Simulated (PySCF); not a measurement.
# GeF2 (SMILES [F][Ge][F]) at r2SCAN/cc-pVDZ

What is the vertical ionisation energy of GeF2 at r2SCAN/cc-pVDZ? The job is set up through a Python script.

The results are computed with PySCF 2.14.0.

### 1 The molecule

GeF2 has 3 atoms, charge 0, and is taken as a singlet. SMILES: `[F][Ge][F]`. Geometry: relaxed at PBE0-D4/def2-TZVP.

Bond lengths: F1–Ge2 1.745 Å, Ge2–F3 1.745 Å. Angles: F1–Ge2–F3 97.2°.

### 2 A single-point energy at r2SCAN/cc-pVDZ

Input file input.xyz:

```xyz
3

F     -0.675900    -1.101800    -0.497500
Ge     0.637500    -0.295200     0.320200
F      0.027600     1.332100     0.164100
```

Input file job.py:

```python
from pyscf import gto, dft

mol = gto.M(
    atom='input.xyz',
    spin=0,
    basis='cc-pvdz',
    max_memory=1860,
    verbose=4,
)

myscf = dft.RKS(mol)
myscf.xc = 'r2scan'
myscf.conv_tol = 1e-10
myscf.grids.level = 2
myscf.kernel()
if not myscf.converged:
    myscf = myscf.newton().run(myscf.mo_coeff, myscf.mo_occ)

e_final = myscf.e_tot
print('E = %.10f Eh' % e_final)
```

On the command line:

```
$ OMP_NUM_THREADS=1 python job.py
```

Output:

```text
PySCF version 2.14.0

[INPUT] num. atoms = 3
[INPUT] num. electrons = 50
[INPUT] charge = 0
[INPUT] spin (= nelec alpha-beta = 2S) = 0
[INPUT] symmetry False subgroup None
[INPUT] Mole.unit = angstrom
[INPUT] Symbol           X                Y                Z      unit          X                Y                Z       unit  Magmom
[INPUT]  1 F     -0.675900000000  -1.101800000000  -0.497500000000 AA   -1.277265887594  -2.082100244046  -0.940138746971 Bohr   0.0
[INPUT]  2 Ge     0.637500000000  -0.295200000000   0.320200000000 AA    1.204700404410  -0.557847151972   0.605090305086 Bohr   0.0
[INPUT]  3 F      0.027600000000   1.332100000000   0.164100000000 AA    0.052156441038   2.517304170533   0.310104057041 Bohr   0.0

nuclear repulsion = 191.062717693672
number of shells = 16
number of NR pGTOs = 129
number of NR cGTOs = 55
basis = cc-pvdz
ecp = {}

[... 56 lines left out ...]
converged SCF energy = -2276.64180020959
E = -2276.6418002096 Eh
```

It took 3.6 s on 1 thread of Arm Neoverse V1, shared host; peak memory 0.21 GiB.

### 3 The doublet cation

Input file run.py:

```python
from pyscf import gto, dft

mol = gto.M(
    atom=[
    ('F', (-0.675900, -1.101800, -0.497500)),
    ('Ge', (0.637500, -0.295200, 0.320200)),
    ('F', (0.027600, 1.332100, 0.164100)),
],
    charge=1,
    max_memory=1860,
    verbose=3,
    spin=1,
    basis='cc-pvdz',
)

calc0 = dft.UKS(mol)
calc0.xc = 'r2scan'
calc0.conv_tol = 1e-10
calc0.grids.level = 2
calc0.kernel()
if not calc0.converged:
    calc0 = calc0.newton().run(calc0.mo_coeff, calc0.mo_occ)

energy = calc0.e_tot
print('Final energy', energy)
```

On the command line:

```
$ OMP_NUM_THREADS=1 python run.py
```

Output:

```text
WARN: HOMO -0.303701776062977 >= LUMO -0.303701776062976

converged SCF energy = -2276.22263923156  <S^2> = 0.75607947  2S+1 = 2.0060703
Final energy -2276.2226392315633
```

Wall time 6.9 s (1 thread of Arm Neoverse V1, shared host); peak memory 0.22 GiB.

### 4 What came out

Level: r2SCAN/cc-pVDZ.

| quantity | value |
| --- | --- |
| singlet GeF2: total energy | -2276.64180 Eh |
| singlet GeF2: dipole moment | 2.19 D |
| singlet GeF2: HOMO energy | -7.77 eV |
| singlet GeF2: LUMO energy | -3.14 eV |
| singlet GeF2: HOMO–LUMO gap | 4.63 eV |
| doublet cation: total energy | -2276.22264 Eh |
| doublet cation: HOMO energy (highest over α and β) | -16.93 eV |
| doublet cation: LUMO energy (lowest over α and β) | -14.90 eV |
| doublet cation: ⟨S²⟩ | 0.756 |
| vertical ionisation energy (to the doublet cation) | 11.406 eV |

Removing an electron at fixed nuclei costs 11.41 eV (263 kcal/mol). −ε(HOMO) before ionisation, 7.77 eV, is 3.64 eV below this ionisation energy.
